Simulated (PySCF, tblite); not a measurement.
**C₅H₁₂GeO₂: geometry, infrared bands and NMR shifts**

Aim: predict the infrared bands and NMR shifts of C₅H₁₂GeO₂ (`COC[C@@H]1OC[CH2][GeH2]1`).

The runs use tblite 0.8.0 and PySCF 2.14.0, with density-fitted response routines of our own; the level of theory stands in each step. All values are computed, except where a source is named. Atoms are numbered from 0 throughout.

## Step 1: The starting structure

20 atoms, charge 0, multiplicity 1; geometry from: force field or distance geometry start.

Bonds of the start (Å): C0–O1 1.41, O1–C2 1.38, C2–C3 1.50, C3–O4 1.37, O4–C5 1.36, C5–C6 1.53, C6–Ge7 1.96, Ge7–C3 1.96, C0–H8 1.11, C0–H9 1.11, C0–H10 1.11, C2–H11 1.11, C2–H12 1.11, C3–H13 1.13, C5–H14 1.09, C5–H15 1.13, C6–H16 1.10, C6–H17 1.10, Ge7–H18 1.53, Ge7–H19 1.54.

## Step 2: Optimising the geometry with GFN2-xTB

Job settings and geometry (Å):

```
{"job": {"kind": "relax", "xc": "GFN2-xTB", "basis": "xTB"}, "charge": 0, "multiplicity": 1}
C      2.748400     0.731900    -0.247400
O      1.350600     0.557200    -0.176700
C      1.097100    -0.751900    -0.541200
C     -0.346000    -1.148300    -0.538700
O     -1.186200    -0.439000    -1.357800
C     -1.463000     0.806800    -0.898700
C     -2.271500     0.703000     0.400000
Ge    -1.215700    -0.749400     1.177500
H      3.061200     0.548100    -1.291300
H      3.029000     1.748800     0.105300
H      3.202100    -0.066900     0.372900
H      1.578200    -0.912900    -1.526400
H      1.623600    -1.409500     0.183100
H     -0.442100    -2.253700    -0.736000
H     -0.641300     1.523300    -0.799100
H     -2.214400     1.259400    -1.605200
H     -3.314500     0.396600     0.210000
H     -2.189100     1.638600     0.968300
H     -0.239400    -0.298900     2.264700
H     -2.172000    -1.872500     1.624000
```

The run is started by

```
$ OMP_NUM_THREADS=1 python probes_run.py task.json out
```

One launch serves the whole session: the jobs run in the order shown.

Log:

```text
step      E/eV     max force
  0    -730.12103    3.329
  1    -730.40198    0.902
  2    -730.48416    0.767
  3    -730.54709    0.536
  4    -730.58363    0.418
  5    -730.61423    0.383
  6    -730.63656    0.327
  7    -730.65970    0.361
  8    -730.67767    0.265
  9    -730.69054    0.250
 10    -730.70050    0.201
 11    -730.70856    0.224
 12    -730.71529    0.199
 13    -730.72145    0.182
 14    -730.72717    0.175
 15    -730.73256    0.209
 16    -730.73769    0.155
 17    -730.74242    0.140
 18    -730.74673    0.134
 19    -730.75083    0.172
 20    -730.75521    0.172
 21    -730.76016    0.159
 22    -730.76543    0.185
 23    -730.77063    0.173
 24    -730.77541    0.192
 25    -730.77959    0.156
 26    -730.78316    0.135
 27    -730.78618    0.131
 28    -730.78906    0.118
 29    -730.79239    0.131
 30    -730.79608    0.146
 31    -730.79946    0.143
 32    -730.80237    0.126
 33    -730.80551    0.121
 34    -730.80972    0.171
 35    -730.81461    0.179
 36    -730.81821    0.113
 37    -730.81992    0.077
 38    -730.82095    0.073
 39    -730.82227    0.098
 40    -730.82399    0.143
 41    -730.82573    0.128
 42    -730.82736    0.093
 43    -730.82903    0.104
 44    -730.83053    0.110
 45    -730.83300    0.144
 46    -730.83536    0.122
 47    -730.83788    0.126
 48    -730.84065    0.133
 49    -730.84384    0.168
 50    -730.84672    0.145
 51    -730.84882    0.111
 52    -730.85049    0.140
 53    -730.85253    0.140
 54    -730.85505    0.152
 55    -730.85734    0.129
 56    -730.85900    0.091
 57    -730.86042    0.102
 58    -730.86167    0.113
 59    -730.86276    0.174
 60    -730.86422    0.105
 61    -730.86551    0.059
 62    -730.86620    0.064
 63    -730.86737    0.089
 64    -730.86819    0.084
 65    -730.86882    0.063
 66    -730.86929    0.045
 67    -730.86980    0.062
 68    -730.87033    0.058
 69    -730.87083    0.052
 70    -730.87127    0.047
 71    -730.87167    0.043
 72    -730.87213    0.058
 73    -730.87262    0.047
 74    -730.87302    0.042
 75    -730.87326    0.035
 76    -730.87343    0.024
 77    -730.87358    0.028
 78    -730.87370    0.022
 79    -730.87379    0.023
 80    -730.87388    0.017
 81    -730.87396    0.017
 82    -730.87403    0.018
 83    -730.87408    0.018
 84    -730.87413    0.014
 85    -730.87418    0.018
 86    -730.87426    0.022
 87    -730.87434    0.018
 88    -730.87441    0.015
 89    -730.87447    0.018
 90    -730.87455    0.020
 91    -730.87465    0.024
 92    -730.87475    0.021
 93    -730.87483    0.017
 94    -730.87489    0.022
 95    -730.87494    0.022
 96    -730.87501    0.022
 97    -730.87508    0.016
 98    -730.87512    0.012
 99    -730.87515    0.011
100    -730.87517    0.013
101    -730.87520    0.012
102    -730.87522    0.009
```

Step by step: (not every step is listed)

```tsv
step	energy from step 0 (eV)	largest force (eV/Å)
0	0.0000	3.3288
1	-0.2809	0.9015
2	-0.3631	0.7670
3	-0.4261	0.5364
4	-0.4626	0.4183
5	-0.4932	0.3835
6	-0.5155	0.3265
7	-0.5387	0.3607
8	-0.5566	0.2649
16	-0.6167	0.1554
24	-0.6544	0.1922
32	-0.6813	0.1264
40	-0.7030	0.1429
48	-0.7196	0.1331
56	-0.7380	0.0912
64	-0.7472	0.0844
72	-0.7511	0.0581
80	-0.7528	0.0172
88	-0.7534	0.0150
96	-0.7540	0.0222
97	-0.7541	0.0156
98	-0.7541	0.0122
99	-0.7541	0.0106
100	-0.7541	0.0130
101	-0.7542	0.0121
102	-0.7542	0.0094
```

Close pairs (by a distance rule), those that changed most:

```tsv
bond	before (Å)	after (Å)	change (Å)
O4–C5	1.356	1.414	+0.057
C3–Ge7	1.965	2.007	+0.042
C3–O4	1.371	1.411	+0.039
C3–H13	1.127	1.090	-0.037
C5–H15	1.126	1.092	-0.034
Ge7–H18	1.529	1.499	-0.030
O1–C2	1.382	1.410	+0.028
Ge7–H19	1.541	1.513	-0.028
```

The next job starts from the end point, and lists it.

## Step 3: Vibrational analysis with GFN2-xTB

Job settings and geometry (Å):

```
{"job": {"kind": "ir", "xc": "GFN2-xTB", "basis": "xTB"}, "charge": 0, "multiplicity": 1}
C      2.570027     0.762135     0.063071
O      1.268088     0.244053     0.127092
C      1.039905    -0.850803    -0.732399
C     -0.395192    -1.301951    -0.500771
O     -1.312525    -0.708298    -1.392910
C     -1.520208     0.658842    -1.099239
C     -1.977426     0.848018     0.350199
Ge    -1.053626    -0.640013     1.275956
H      2.801592     1.127847    -0.944853
H      2.615695     1.588666     0.768903
H      3.309682     0.001548     0.341174
H      1.187048    -0.557463    -1.782583
H      1.740157    -1.664863    -0.496743
H     -0.485409    -2.375391    -0.666264
H     -0.595407     1.221615    -1.270570
H     -2.271634     0.996829    -1.815693
H     -3.057739     0.731046     0.421684
H     -1.713852     1.838807     0.710543
H     -0.093108    -0.300366     2.376000
H     -2.061217    -1.609578     1.854670
```

Log:

```text
mode    cm-1     km/mol
  1      74.4      1.30
  2      88.5      2.92
  3      90.5      6.42
  4     150.2      2.70
  5     217.6      2.69
  6     240.5      2.94
  7     296.1      2.25
  8     325.0     27.47
  9     393.0      3.32
 10     446.4     24.50
 11     486.0     37.29
 12     507.5     16.02
 13     571.1     17.35
 14     592.7     84.96
 15     634.3     71.64
 16     718.4     26.65
 17     780.1     48.88
 18     840.3    233.17
 19     877.5      8.40
 20     942.3     13.57
 21     955.5     42.52
 22     984.0     10.07
 23    1024.2     37.73
 24    1061.1     30.83
 25    1074.8     34.39
 26    1112.6     34.17
 27    1121.4     51.75
 28    1138.0      3.97
 29    1144.9     28.43
 30    1172.8      8.07
 31    1195.5      1.51
 32    1213.8     20.92
 33    1243.9      3.20
 34    1300.9     16.82
 35    1326.2      5.87
 36    1330.9     14.23
 37    1405.4      0.39
 38    1445.5      2.55
 39    1466.8      5.16
 40    1478.5      1.63
 41    1482.1      5.21
 42    1489.9      1.58
 43    1913.5    319.00
 44    2013.3    474.28
 45    2861.8     60.02
 46    2887.6     53.70
 47    2903.5     45.48
 48    2911.0     50.26
 49    2924.8     55.72
 50    2971.7     32.10
 51    2975.1     51.19
 52    2986.8     44.63
 53    3011.0     27.52
 54    3033.3     15.31
```

The strongest bands and the atoms that carry them (share of the mass-weighted mode):

```tsv
cm⁻¹	km/mol	atoms
593	85.0	H19 34 %, H18 28 %, C6 15 %
634	71.6	C6 41 %, H16 12 %
840	233.2	H19 46 %, H18 46 %
1914	319.0	H19 85 %, H18 14 %
2013	474.3	H18 85 %, H19 14 %
2862	60.0	H11 50 %, H12 41 %
2888	53.7	H12 52 %, H11 43 %
2925	55.7	H10 51 %, H8 45 %
```

## Step 4: Nuclear shieldings: PBE0/pcSseg-1

Same as in step 3 but for these lines:

```diff
@@ -1,2 +1,2 @@
-{"job": {"kind": "ir", "xc": "GFN2-xTB", "basis": "xTB"}, "charge": 0, "multiplicity": 1}
+{"job": {"kind": "nmr", "xc": "PBE0", "basis": "pcSseg-1"}, "charge": 0, "multiplicity": 1}
 C      2.570027     0.762135     0.063071
```

Level: GIAO PBE0/pcSseg-1 NMR shielding, non-relativistic, gas phase.

Log:

```text
coarse grid: 73344 points
cycle   1  E = -2424.1059775060  dE =  3.456e-01  |g| = 1.103e+00  |ddm| = 3.983e+00
cycle   2  E = -2423.9506684404  dE =  1.553e-01  |g| = 1.399e+00  |ddm| = 1.757e+00
cycle   3  E = -2424.2375398115  dE = -2.869e-01  |g| = 2.073e-01  |ddm| = 1.270e+00
cycle   4  E = -2424.2444409317  dE = -6.901e-03  |g| = 6.842e-02  |ddm| = 1.748e-01
cycle   5  E = -2424.2449866468  dE = -5.457e-04  |g| = 1.233e-02  |ddm| = 5.319e-02
cycle   6  E = -2424.2450129472  dE = -2.630e-05  |g| = 4.765e-03  |ddm| = 1.282e-02
cycle   7  E = -2424.2450169344  dE = -3.987e-06  |g| = 1.020e-03  |ddm| = 3.889e-03
final grid: 155960 points
cycle   8  E = -2424.2450104099  dE =  1.276e-07  |g| = 1.530e-03  |ddm| = 2.827e-03
cycle   9  E = -2424.2450097812  dE =  6.287e-07  |g| = 2.473e-03  |ddm| = 3.141e-03
cycle  10  E = -2424.2450108265  dE = -1.045e-06  |g| = 1.052e-04  |ddm| = 1.870e-03
cycle  11  E = -2424.2450108288  dE = -2.288e-09  |g| = 2.857e-05  |ddm| = 1.240e-04
cycle  12  E = -2424.2450108289  dE = -7.822e-11  |g| = 3.524e-06  |ddm| = 1.765e-05
converged SCF energy = -2424.2450108289

GIAO shielding tensors (ppm)
atom      isotropic    diamagn.    paramagn.     s11        s22        s33       span
  0 C      127.618     241.580    -113.963     97.297    100.135    185.421     88.124
  1 O      295.560     401.955    -106.395    243.287    309.551    333.842     90.556
  2 C      105.843     246.290    -140.447     76.343     98.340    142.846     66.503
  3 C      109.574     250.750    -141.176     78.677    108.640    141.405     62.728
  4 O      242.936     397.432    -154.496    191.311    220.546    316.952    125.642
  5 C      117.079     246.613    -129.534     76.572    110.446    164.220     87.647
  6 C      174.583     251.985     -77.402    153.889    174.798    195.063     41.174
  7 Ge    1482.508    2754.515   -1272.008   1364.559   1482.810   1600.153    235.594
  8 H       28.365      28.220       0.145     23.953     25.818     35.323     11.369
  9 H       27.957      28.837      -0.880     23.411     25.440     35.021     11.610
 10 H       28.521      27.915       0.606     24.286     25.857     35.419     11.133
 11 H       28.064      30.843      -2.779     24.603     27.310     32.279      7.675
 12 H       28.235      30.869      -2.634     24.032     27.421     33.252      9.220
 13 H       27.331      31.637      -4.306     23.591     25.857     32.544      8.953
 14 H       28.212      31.960      -3.748     24.104     26.761     33.769      9.665
 15 H       27.438      29.310      -1.872     21.882     26.384     34.049     12.167
 16 H       30.598      29.871       0.728     24.681     27.357     39.757     15.075
 17 H       30.762      30.932      -0.170     26.373     26.930     38.984     12.610
 18 H       27.191      29.688      -2.497     19.713     23.314     38.547     18.834
 19 H       27.936      29.728      -1.793     21.154     21.785     40.868     19.713
```

Wall time 63 s (1 thread of Arm Neoverse V1, shared host); peak memory 1.1 GiB.

The references, computed at this level on geometries of the same kind, shield at (ppm): 1H TMS 31.72, 13C TMS 186.9, 17O H2O 336.1, 73Ge GeMe4 1331. Their shielding less the atom's gives the shift. The references are single molecules in the gas phase, so shifts against H2O, NH3, PH3, H3PO4 or CFCl3 are not on the usual liquid scales and can be off by tens of ppm. Atoms listed in one row are averaged.

```tsv
atoms	environment	σ (ppm)	δ (ppm)
C2	sp3 CH2 bonded to O	105.8	81.1
C3	sp3 CH bonded to Ge and O	109.6	77.4
C5	sp3 CH2 bonded to O	117.1	69.8
C0	methyl carbon bonded to O	127.6	59.3
C6	sp3 CH2 bonded to Ge	174.6	12.3
H18	hydrogen on a germanium bonded to 2 C, in a 5-membered ring	27.19	4.53
H13	hydrogen on an sp3 CH bonded to Ge and O	27.33	4.39
H15	hydrogen on an sp3 CH2 bonded to O	27.44	4.28
H19	hydrogen on a germanium bonded to 2 C, in a 5-membered ring	27.94	3.78
H11	hydrogen on an sp3 CH2 bonded to O	28.06	3.65
H14	hydrogen on an sp3 CH2 bonded to O	28.21	3.51
H12	hydrogen on an sp3 CH2 bonded to O	28.23	3.48
H8, H9, H10	hydrogen on a methyl carbon bonded to O	28.28	3.44
H16	hydrogen on an sp3 CH2 bonded to Ge	30.60	1.12
H17	hydrogen on an sp3 CH2 bonded to Ge	30.76	0.95
O4	ether oxygen	242.9	93.1
O1	ether oxygen	295.6	40.5
Ge7	germanium bonded to 2 C, 2 H, in a 5-membered ring	1483	-152
```

Charges from the same density, by scheme (e):

```tsv
atoms	Mulliken	IAO	Hirshfeld	ESP fit
C0	-0.01	-0.20	-0.04	-0.32
O1	-0.55	-0.39	-0.11	-0.09
C2	0.12	-0.07	-0.01	-0.13
C3	-0.23	-0.14	-0.04	0.06
O4	-0.49	-0.39	-0.15	-0.39
C5	0.09	-0.05	-0.01	0.14
C6	-0.49	-0.52	-0.16	-0.29
Ge7	0.46	0.58	0.31	0.27
```

Mayer bond orders: C0–O1 0.93, O1–C2 0.90, C2–C3 0.96, C3–O4 0.91, O4–C5 0.92, C5–C6 1.00, C6–Ge7 0.96, Ge7–C3 0.86.

Ring of atoms C3, O4, C5, C6, Ge7: NICS(0) -7.7, NICS(1) -4.4, NICS(1)zz -7.8 ppm (means of both faces).

Orbitals, density, ELF and potential are computed afterwards from the orbital file.

Frontier orbitals at PBE0/pcSseg-1, with the share of their density that lies nearest to each atom:

```tsv
orbital	energy (eV)	lies on
HOMO	-6.90	O4 44 %; C3 13 %; Ge7 9 %
LUMO	1.19	Ge7 20 %; H18, H19 about 18 % each; C3 9 %
```

ELF in a plane through or near 5 of the atoms.

Ten even steps from ' ' (0.00) to '@' (1.00):
```
                                                        
                                                        
                                                        
                                                        
                                                        
              ..                    ..                  
          ..==++--..              --==--::::..          
          ::++##**::..--::      ::++**++##%%%%--        
          ::==::..++**%%%%--    ==--**++@@@@@@%%        
        ++##%%--::%%****%%==  ..**##--**@@@@@@%%        
      ==@@@@@@@@++++%%%%##....::::++##++++**++..        
      --@@@@@@@@..::####--  ::..==::--::                
        ==%%%%--    ..    ..--::**--::++--              
          ....            ::==......%%@@@@**..          
                          ..::::==%%@@@@@@@@--          
                              ..::%%@@@@@@%%..          
                                ..==%%@@##::            
                                    ::::                
                                                        
                                                        
```
The map spans 11.8 Å across and 9.6 Å up, centred on the molecule. Atoms in the plane (x, y in Å): C0 (-2.6, 0.5), O1 (-1.3, 0.1), C6 (2.0, 0.7), H10 (-3.3, -0.3), H16 (3.1, 0.6).

On the surface of density 0.002 e/bohr³ the electrostatic potential runs from -1.55 V near O4 to 0.81 V near H9.

## Step 5: Results

```
                                                              quantity                                                           value
                             strongest single infrared mode (GFN2-xTB)                                           2013 cm⁻¹, 474 km/mol
                                          zero-point energy (GFN2-xTB)                                                   99.8 kcal/mol
                                13C shifts against TMS (PBE0/pcSseg-1)                                81.1, 77.4, 69.8, 59.3, 12.3 ppm
1H shifts against TMS (PBE0/pcSseg-1, means over atoms taken as alike)  4.53, 4.39, 4.28, 3.78, 3.65, 3.51, 3.48, 3.44, 1.12, 0.95 ppm
                                17O shifts against H2O (PBE0/pcSseg-1)                                                  93.1, 40.5 ppm
                             73Ge shifts against GeMe4 (PBE0/pcSseg-1)                                                        -152 ppm
                                 surface potential, least and greatest                                              -1.55 V and 0.81 V
```

The optimisation took 102 steps and gained 0.754 eV; among the close pairs (by a distance rule), O4–C5 changed most, from 1.356 to 1.414 Å. No mode is imaginary among the 54: a minimum at this level. The strongest single mode, at 2013 cm⁻¹, moves mainly H18. GFN2-xTB is a fitted tight-binding method: band positions and strengths are rough. Its intensities can rank the bands wrongly. At PBE0/pcSseg-1: The largest span, 236 ppm, is at Ge7, where the paramagnetic term is -1272 ppm. Spin-orbit coupling is left out, which matters for shieldings and couplings at and beside the heavy atoms.
